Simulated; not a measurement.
Write a Python script for the DFT code, driven from Python that makes a rigid scan of one bond angle of CH3BFO, SMILES CO[B]F. Level of theory (for the species named): PBE0, 6-31G* basis, multiplicity 2.

```xyz
7

C    -0.5549    0.2105    0.4624
O     0.3458   -0.7828    0.4267
B     1.4168   -0.3775   -0.4777
F     1.4805   -0.7099   -1.8707
H    -1.4292   -0.0540    1.1071
H    -0.1759    1.2157    0.8595
H    -1.0218    0.4300   -0.5530
```

`run_bend.py`:
```python
"""Bending curve of CH3BFO."""

import dft as az
from ase import Atoms

atoms = Atoms(["C", "O", "B", "F", "H", "H", "H"], positions=[
    (-0.5549, 0.2105, 0.4624),
    (0.3458, -0.7828, 0.4267),
    (1.4168, -0.3775, -0.4777),
    (1.4805, -0.7099, -1.8707),
    (-1.4292, -0.054, 1.1071),
    (-0.1759, 1.2157, 0.8595),
    (-1.0218, 0.43, -0.553),
])

# start the scan from a relaxed geometry
first = (
    az.Crystal.molecule_from_ase(atoms).calculation()
    .basis(gaussian="6-31G*")
    .functional("PBE0")
    .spin("collinear", total=1)
    .accuracy("medium")
    .relax(force_tolerance=0.02, max_steps=80)
)
atoms.positions = first.run().report["positions_ang"]

rows = []
for angle in [90, 100, 110, 120, 135, 150, 165, 179]:
    bent = atoms.copy()
    bent.set_angle(0, 1, 2, angle, indices=[2, 3])
    model = (
        az.Crystal.molecule_from_ase(bent).calculation()
        .basis(gaussian="6-31G*")
        .functional("PBE0")
        .spin("collinear", total=1)
        .accuracy("medium")
    )
    rows.append((angle, model.run().report["free_energy_ev"]))
floor = min(e for _, e in rows)
for angle, e in rows:
    print(f"angle C0-O1-B2 = {angle:3d} deg   {1000 * (e - floor):9.1f} meV")
```

`python run_bend.py` gives:
```text
angle C0-O1-B2 =  90 deg       932.7 meV
angle C0-O1-B2 = 100 deg       376.2 meV
angle C0-O1-B2 = 110 deg        92.3 meV
angle C0-O1-B2 = 120 deg         0.0 meV
angle C0-O1-B2 = 135 deg        85.5 meV
angle C0-O1-B2 = 150 deg       291.8 meV
angle C0-O1-B2 = 165 deg       486.6 meV
angle C0-O1-B2 = 179 deg       575.8 meV
```

Reading the output:
- These settings explore the input space; basis and method may be short of convergence.
- The scan is rigid, and the energies are electronic, in a modest basis. The zero is the lowest point of the grid, which needn't be the minimum.
- The species is open-shell (spin multiplicity 2).
- The whole script took 58 s on 1 thread of Arm Neoverse V1, on a shared host, peak memory 0.24 GiB.

(Lines on the test bed's own set-up are left out of the output.)
